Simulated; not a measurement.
# YbCu2Si2: the cost of one run

Computed with an electronic-structure code (DFT PBE, scalar-relativistic, plane waves, PAW, unless a step's input says otherwise).

## 1. Starting point

Symmetry: I4/mmm, No. 139, tetragonal system. Conventional cell: a = 3.986 Å, b = 3.986 Å, c = 9.972 Å, α = 90.00°, β = 90.00°, γ = 90.00°. Yb (site symmetry 4/mmm) has 8 Si at 3.05 Å and 8 Cu at 3.19 Å as nearest neighbours. Around Si (site symmetry 4mm) lie 1 Si at 2.34 Å and 4 Cu at 2.39 Å and 4 Yb at 3.05 Å. Cu (site symmetry -4m2) is surrounded by 4 Si at 2.39 Å.

As a file:

```cif
data_structure
_symmetry_space_group_name_H-M 'P 1'
_symmetry_Int_Tables_number 1
_cell_length_a 5.7272
_cell_length_b 5.7272
_cell_length_c 5.7272
_cell_angle_alpha 139.275
_cell_angle_beta 139.275
_cell_angle_gamma 58.956
_cell_volume 79.20
loop_
_atom_site_label
_atom_site_type_symbol
_atom_site_fract_x
_atom_site_fract_y
_atom_site_fract_z
_atom_site_occupancy
Yb1 Yb 0.00000 0.00000 0.00000 1
Si1 Si 0.61749 0.61749 0.00000 1
Si2 Si 0.38251 0.38251 0.00000 1
Cu1 Cu 0.75000 0.25000 0.50000 1
Cu2 Cu 0.25000 0.75000 0.50000 1
```

An earlier run at PBE left this cell at 15.840 Å³/atom and 0.02 GPa (14×14×14 mesh).

## 2. Ferrimagnetic, in the cell as typed

input.yaml reads:

```yaml
crystal:
  lattice:
    - [-1.9928185307, 1.9928185307, 4.9857802011]
    - [1.9928185307, -1.9928185307, 4.9857802011]
    - [1.9928185307, 1.9928185307, -4.9857802011]
  atoms:
    - { symbol: Yb, position: [0.0, 0.0, 0.0], spin: 1.0 }
    - { symbol: Si, position: [0.6174893229, 0.6174893229, 0.0] }
    - { symbol: Si, position: [0.3825106771, 0.3825106771, 0.0] }
    - { symbol: Cu, position: [0.75, 0.25, 0.5], spin: -1.0 }
    - { symbol: Cu, position: [0.25, 0.75, 0.5], spin: -1.0 }
basis:
  ecutwfc: 420
  ecutrho_ratio: 4
kpoints:
  mp_grid: { grid: [14, 14, 14] }
hamiltonian:
  xc: pbe
scf:
  occupations: { method: gaussian, width: 0.05 }
  lower_state_search: "off"
output:
  forces: true
  stress: true
  eigenvalues: true
  populations: true
magnetization:
  spin_polarized: true
```

On the command line:

```console
dft run input.yaml --threads 2 --pin off --max-ram 5120MiB --backend cpu --events-out ev --progress --plain --runs-dir out
```

Q: Estimate wall time and peak memory on 2 threads of AMD EPYC 9R45 (Zen 5), shared host.

About 40 s, with a peak of 1.3 GiB.
